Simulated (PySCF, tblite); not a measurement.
# C4H5O3S radical: geometry, infrared bands and EPR parameters

Wanted: the infrared bands and EPR parameters of C4H5O3S radical (`[H][S@TB2](=O)(=O)[C@H]([C]=C)C=O`), by calculation.

Computed with tblite 0.8.0 and PySCF 2.14.0, with density-fitted response routines of our own, on a single molecule in the gas phase. Atoms count from 0, in the outputs and in this text.

**1. The molecule as given**

13 atoms, charge 0, multiplicity 2; geometry from: force field or distance geometry start.

Bonds of the start (Å): C0–C1 1.29, C1–C2 1.49, C2–C3 1.50, C3–O4 1.24, C2–S5 1.77, S5–O6 1.45, S5–O7 1.45, C0–H8 1.09, C0–H9 1.08, C2–H10 1.09, C3–H11 1.09, S5–H12 1.36.

**2. Geometry optimisation with GFN2-xTB**

Job settings and geometry (Å):

```
{"job": {"kind": "relax", "xc": "GFN2-xTB", "basis": "xTB"}, "charge": 0, "multiplicity": 2}
C     -1.973700    -0.998300    -0.993700
C     -1.010300    -0.569000    -0.255500
C      0.114000    -0.106300     0.604800
C     -0.093100     1.307800     1.066500
O      0.434900     1.732000     2.104900
S      1.616100    -0.080500    -0.331000
O      1.485700     0.826400    -1.460500
O      2.101900    -1.434700    -0.501600
H     -2.900900    -1.362800    -0.553700
H     -1.883700    -1.026800    -2.069100
H      0.249900    -0.764200     1.459500
H     -0.668200     1.969700     0.413300
H      2.523100     0.507000     0.498400
```

On the command line:

```sh
$ OMP_NUM_THREADS=1 python probes_run.py task.json out
```

One launch serves the whole session: the jobs run in the order shown.

Output:

```text
step      E/eV     max force
  0    -717.07922    3.514
  1    -717.27906    3.813
  2    -717.39887    0.977
  3    -717.44040    0.714
  4    -717.47984    0.649
  5    -717.50664    0.683
  6    -717.52358    0.336
  7    -717.54542    0.595
  8    -717.56081    0.611
  9    -717.57961    0.408
 10    -717.60710    0.527
 11    -717.64630    0.722
 12    -717.69176    0.729
 13    -717.72905    0.753
 14    -717.75571    0.422
 15    -717.77568    0.419
 16    -717.78622    0.897
 17    -717.79926    0.308
 18    -717.80579    0.241
 19    -717.81110    0.227
 20    -717.81588    0.243
 21    -717.82066    0.162
 22    -717.82402    0.164
 23    -717.82659    0.128
 24    -717.82909    0.183
 25    -717.83180    0.205
 26    -717.83446    0.186
 27    -717.83718    0.152
 28    -717.84027    0.137
 29    -717.84341    0.135
 30    -717.84562    0.101
 31    -717.84673    0.086
 32    -717.84732    0.072
 33    -717.84776    0.049
 34    -717.84821    0.052
 35    -717.84875    0.068
 36    -717.84945    0.075
 37    -717.85038    0.100
 38    -717.85153    0.108
 39    -717.85279    0.090
 40    -717.85405    0.102
 41    -717.85515    0.101
 42    -717.85604    0.076
 43    -717.85674    0.060
 44    -717.85727    0.062
 45    -717.85784    0.067
 46    -717.85861    0.079
 47    -717.85947    0.084
 48    -717.86020    0.086
 49    -717.86076    0.059
 50    -717.86128    0.074
 51    -717.86203    0.079
 52    -717.86307    0.111
 53    -717.86439    0.133
 54    -717.86572    0.153
 55    -717.86768    0.189
 56    -717.87018    0.320
 57    -717.87429    0.366
 58    -717.87856    0.268
 59    -717.88458    0.447
 60    -717.88956    0.314
 61    -717.89281    0.149
 62    -717.89682    0.147
 63    -717.89951    0.335
 64    -717.90259    0.165
 65    -717.90684    0.145
 66    -717.91223    0.218
 67    -717.91454    0.161
 68    -717.91824    0.215
 69    -717.92159    0.260
 70    -717.92722    0.262
 71    -717.93582    0.311
 72    -717.94049    0.820
 73    -717.95707    0.372
 74    -717.96749    0.344
 75    -717.97535    0.840
 76    -717.98368    0.372
 77    -717.99356    0.192
 78    -718.00158    0.369
 79    -718.01240    0.737
 80    -718.02361    0.428
 81    -718.03461    0.623
 82    -718.04753    0.319
 83    -718.06073    0.260
 84    -718.07163    0.323
 85    -718.08025    0.296
 86    -718.08594    0.167
 87    -718.08890    0.119
 88    -718.09039    0.142
 89    -718.09185    0.168
 90    -718.09383    0.142
 91    -718.09561    0.081
 92    -718.09693    0.097
 93    -718.09801    0.134
 94    -718.09935    0.172
 95    -718.10113    0.172
 96    -718.10369    0.136
 97    -718.10716    0.173
 98    -718.11106    0.288
 99    -718.11469    0.322
100    -718.11832    0.246
101    -718.12056    0.205
102    -718.12404    0.203
103    -718.12734    0.181
104    -718.13483    0.178
105    -718.13647    0.136
106    -718.13779    0.071
107    -718.13818    0.093
108    -718.13846    0.062
109    -718.13880    0.060
110    -718.13947    0.063
111    -718.14049    0.114
112    -718.14161    0.124
113    -718.14268    0.114
114    -718.14389    0.137
115    -718.14576    0.136
116    -718.14829    0.137
117    -718.15053    0.213
118    -718.15196    0.172
119    -718.15309    0.118
120    -718.15455    0.122
121    -718.15638    0.119
122    -718.15778    0.088
123    -718.15855    0.080
124    -718.15919    0.077
125    -718.15972    0.062
126    -718.16020    0.046
127    -718.16040    0.046
128    -718.16069    0.050
129    -718.16096    0.046
130    -718.16120    0.049
131    -718.16145    0.057
132    -718.16177    0.069
133    -718.16222    0.073
134    -718.16290    0.095
135    -718.16384    0.107
136    -718.16472    0.072
137    -718.16521    0.053
138    -718.16536    0.028
139    -718.16541    0.012
140    -718.16543    0.009
```

Along the way: (not every step is listed)

```
step  energy from step 0 (eV)  largest force (eV/Å)
   0                   0.0000                3.5143
   1                  -0.1998                3.8131
   2                  -0.3197                0.9773
   3                  -0.3612                0.7140
   4                  -0.4006                0.6492
   5                  -0.4274                0.6827
   6                  -0.4444                0.3363
   7                  -0.4662                0.5946
   8                  -0.4816                0.6110
  20                  -0.7367                0.2429
  32                  -0.7681                0.0715
  44                  -0.7781                0.0625
  56                  -0.7910                0.3202
  68                  -0.8390                0.2148
  80                  -0.9444                0.4277
  92                  -1.0177                0.0974
 104                  -1.0556                0.1780
 116                  -1.0691                0.1375
 128                  -1.0815                0.0504
 135                  -1.0846                0.1072
 136                  -1.0855                0.0721
 137                  -1.0860                0.0532
 138                  -1.0861                0.0279
 139                  -1.0862                0.0124
 140                  -1.0862                0.0088
```

Close pairs (by a distance rule), those that changed most:

| bond | before (Å) | after (Å) | change (Å) |
| --- | --- | --- | --- |
| C2–S5 | 1.770 | 3.168 | +1.398 |
| C1–C2 | 1.489 | 1.315 | -0.175 |
| S5–H12 | 1.362 | 1.506 | +0.144 |
| C2–C3 | 1.502 | 1.436 | -0.066 |
| C3–O4 | 1.240 | 1.228 | -0.012 |
| C0–H8 | 1.089 | 1.078 | -0.011 |
| C3–H11 | 1.093 | 1.100 | +0.007 |
| C2–H10 | 1.087 | 1.083 | -0.005 |

The end geometry stands in the next job.

**3. Vibrational analysis with GFN2-xTB**

Job settings and geometry (Å):

```
{"job": {"kind": "ir", "xc": "GFN2-xTB", "basis": "xTB"}, "charge": 0, "multiplicity": 2}
C     -2.644637    -0.981740    -0.939840
C     -1.581579    -0.677347    -0.283456
C     -0.493301    -0.353059     0.378945
C     -0.232905     0.990429     0.814783
O      0.801622     1.353899     1.366528
S      2.542741     0.539818     0.241129
O      1.912643     0.586380    -1.065101
O      2.716316    -0.775425     0.821830
H     -3.548080    -1.307388    -0.449827
H     -2.675339    -0.935673    -2.016846
H      0.266748    -1.094343     0.590401
H     -1.027797     1.723975     0.614580
H      3.959179     0.930961    -0.090854
```

Output:

```text
mode    cm-1     km/mol
  1      33.1      7.12
  2      52.7      3.79
  3      88.9      2.29
  4     117.9      0.75
  5     132.1      0.08
  6     166.8      2.23
  7     201.1     12.94
  8     287.2     31.28
  9     352.8     18.16
 10     447.1      5.27
 11     474.7     66.10
 12     485.4     29.00
 13     552.5      8.15
 14     697.1    115.99
 15     836.8      7.11
 16     843.8     58.98
 17     856.7     23.16
 18     897.5     19.55
 19     917.9      1.61
 20    1064.7     67.53
 21    1073.3     24.49
 22    1152.3     67.80
 23    1176.4    354.21
 24    1263.2     36.02
 25    1333.7     19.65
 26    1408.8    103.50
 27    1415.3    781.14
 28    1593.1    338.62
 29    2051.0    512.88
 30    2846.0     48.55
 31    3053.0      0.86
 32    3075.5      0.75
 33    3082.5      0.23
```

The strongest bands and the atoms that carry them (share of the mass-weighted mode):

```
cm⁻¹  km/mol                               atoms
 697   116.0                   H12 72 %, S5 17 %
1065    67.5           O6 42 %, O7 34 %, S5 22 %
1152    67.8          H10 51 %, C3 27 %, C2 11 %
1176   354.2           S5 40 %, O7 32 %, O6 23 %
1409   103.5  C2 30 %, C0 21 %, H9 10 %, H8 10 %
1415   781.1                            H12 88 %
1593   338.6                    C3 63 %, O4 33 %
2051   512.9           C1 67 %, C0 18 %, C2 12 %
```

The optimised geometry no longer has the bonds of the starting formula, so what follows describes that rearranged structure.

**4. EPR parameters: B3LYP/pcH-1**

Settings changed since step 3:

```diff
@@ -1,2 +1,2 @@
-{"job": {"kind": "ir", "xc": "GFN2-xTB", "basis": "xTB"}, "charge": 0, "multiplicity": 2}
+{"job": {"kind": "epr", "basis": "pcH-1"}, "charge": 0, "multiplicity": 2}
 C     -2.644637    -0.981740    -0.939840
```

With the program's defaults for keys left out, this is: UKS B3LYP, pcH-1 on C H O S, non-relativistic, mean-field spin-orbit, GIAO.

Output:

```text
UKS, coarse grid
  cycle   1  E = -778.77704088  |g| = 9.76e-01
  cycle   2  E = -777.58507916  |g| = 1.99e+00
  cycle   3  E = -779.11418240  |g| = 1.23e-01
  cycle   4  E = -779.11704477  |g| = 1.10e-01
  cycle   5  E = -779.12133703  |g| = 5.80e-02
  cycle   6  E = -779.12260631  |g| = 1.09e-02
  cycle   7  E = -779.12265524  |g| = 6.31e-03
  cycle   8  E = -779.12267633  |g| = 2.97e-03
  cycle   9  E = -779.12268082  |g| = 1.80e-03
  cycle  10  E = -779.12268253  |g| = 7.26e-04
UKS, final grid
  cycle   1  E = -779.12271764  |g| = 1.53e-03
  cycle   2  E = -779.12271336  |g| = 3.77e-03
  cycle   3  E = -779.12271857  |g| = 1.94e-04
  cycle   4  E = -779.12271860  |g| = 8.91e-05
  cycle   5  E = -779.12271861  |g| = 7.33e-05
  cycle   6  E = -779.12271862  |g| = 4.60e-05
  cycle   7  E = -779.12271862  |g| = 1.35e-05
E = -779.12271862 Eh   <S^2> = 0.7569 (exact 0.7500)
g shifts (ppm)      1          2          3
  rmc          -266       -266       -266
  gc             13         81         45
  oz_so         -72       1958       5841
  total        -325       1773       5621
hyperfine (MHz)  atom isotope    a_iso     a_fc   dipolar eigenvalues
    0   13C      -2.68      -2.68     -0.88      0.20      0.67
    1   13C       3.04       3.05     -3.44     -2.91      6.35
    2   13C       0.62       0.62     -2.14      0.31      1.83
    3   13C       9.23       9.24     -4.87     -3.64      8.52
    4   17O     -69.17     -69.18    -19.35      5.85     13.50
    5   33S     296.10     296.67    -39.42    -28.91     68.33
    6   17O      -5.77      -5.34    -70.70     32.64     38.05
    7   17O      -7.26      -6.84    -72.70     33.68     39.03
    8    1H       7.57       7.57     -0.50     -0.40      0.90
    9    1H       8.20       8.20     -0.56     -0.41      0.98
   10    1H       1.27       1.26     -2.19     -1.69      3.89
   11    1H      10.02      10.02     -2.81     -1.67      4.48
   12    1H     480.39     480.36     -2.28     -1.63      3.91
```

Wall time 83 s (1 thread of Arm Neoverse V2, shared host); peak memory 0.93 GiB.

Principal g values 2.00199, 2.00409, 2.00794; g(iso) = 2.00468, against 2.00232 for a free electron.

Hyperfine couplings, nucleus by nucleus at this fixed geometry (no averaging over rotations):

| nuclei | isotope | a(iso) (MHz) | a(iso) (G, at g = 2.0023) | largest dipolar term (MHz) |
| --- | --- | --- | --- | --- |
| H12 | 1H | 480.4 | 171.4 | 3.9 |
| S5 | 33S | 296.1 | 105.7 | 68.3 |
| O4 | 17O | -69.2 | -24.7 | -19.3 |
| H11 | 1H | 10.0 | 3.6 | 4.5 |
| C3 | 13C | 9.2 | 3.3 | 8.5 |
| H9 | 1H | 8.2 | 2.9 | 1.0 |
| H8 | 1H | 7.6 | 2.7 | 0.9 |
| O7 | 17O | -7.3 | -2.6 | -72.7 |
| O6 | 17O | -5.8 | -2.1 | -70.7 |
| C1 | 13C | 3.0 | 1.1 | 6.4 |
| C0 | 13C | -2.7 | -1.0 | -0.9 |
| H10 | 1H | 1.3 | 0.5 | 3.9 |
| C2 | 13C | 0.6 | 0.2 | -2.1 |

Mulliken spin populations:

C0 -0.01; C1 0.04; C2 -0.02; C3 0.05; O4 0.02; S5 0.26; O6 0.19; O7 0.19; H8 0.00; H9 0.00; H10 0.00; H11 0.01; H12 0.26

The fields below are evaluated on a grid from the run's orbitals.

ELF in a plane through or near 5 of the atoms.

Values, 10 rows by 14 columns:
```
0.00 0.00 0.00 0.00 0.00 0.00 0.00 0.00 0.00 0.00 0.00 0.00 0.00 0.00
0.00 0.00 0.00 0.00 0.00 0.03 0.00 0.02 0.01 0.00 0.00 0.00 0.00 0.00
0.00 0.00 0.00 0.00 0.09 0.72 0.23 0.61 0.52 0.00 0.00 0.00 0.00 0.00
0.00 0.00 0.00 0.04 0.09 0.68 0.81 0.69 0.11 0.08 0.08 0.02 0.00 0.00
0.00 0.00 0.03 0.55 0.87 0.39 0.46 0.91 0.35 0.70 0.44 0.73 0.03 0.00
0.00 0.09 0.90 0.75 0.78 0.45 0.03 0.62 0.73 0.83 0.37 0.95 0.17 0.00
0.00 0.05 0.83 0.34 0.47 0.14 0.02 0.27 0.49 0.74 0.62 0.23 0.01 0.00
0.00 0.00 0.02 0.01 0.03 0.01 0.00 0.01 0.03 0.19 0.18 0.03 0.00 0.00
0.00 0.00 0.00 0.00 0.00 0.00 0.00 0.00 0.00 0.00 0.00 0.00 0.00 0.00
0.00 0.00 0.00 0.00 0.00 0.00 0.00 0.00 0.00 0.00 0.00 0.00 0.00 0.00
```
The map spans 13.1 Å across and 9.1 Å up, centred on the molecule. Atoms in the plane (x, y in Å): C0 (2.9, -0.5), C1 (1.7, -0.2), C3 (-0.2, 1.3), O4 (-1.4, 1.6), S5 (-2.6, -0.3).

On the surface of density 0.002 e/bohr³ the electrostatic potential runs from -1.51 V near O7 to 1.49 V near H8.

The spin density lies nearest to S5 29 %; H12 22 %; O6, O7 about 17 % each.

**5. What came out**

| quantity | value |
| --- | --- |
| strongest single infrared mode (GFN2-xTB) | 1415 cm⁻¹, 781 km/mol |
| zero-point energy (GFN2-xTB) | 48.6 kcal/mol |
| g(iso) (B3LYP) | 2.00468 |
| ⟨S²⟩ | 0.757 (exact 0.75) |
| largest a(iso) | 1H on H12, 480.4 MHz |
| potential on the surface of density 0.002 e/bohr³, 1st and 99th percentile | -1.51 V and 1.49 V |

Relaxing lowered the energy by 1.086 eV in 140 steps; the close pair that moved most is C2–S5, from 1.770 to 3.168 Å. The frame itself reshapes: C2···S5 goes from 1.77 to 3.17 Å. All 33 modes are real, so the xTB geometry is a minimum. The strongest single mode, at 1415 cm⁻¹, moves mainly H12. GFN2-xTB is a fitted tight-binding method: band positions and strengths are rough. Its intensities can rank the bands wrongly. The structure rearranged or came apart on optimisation; the results belong to the end geometry, not to the formula as drawn. The largest spin populations lie on H12 (0.26 e), S5 (0.26 e), O7 (0.19 e), O6 (0.19 e). The isotropic g lies 2.4 ppt above the free-electron value.
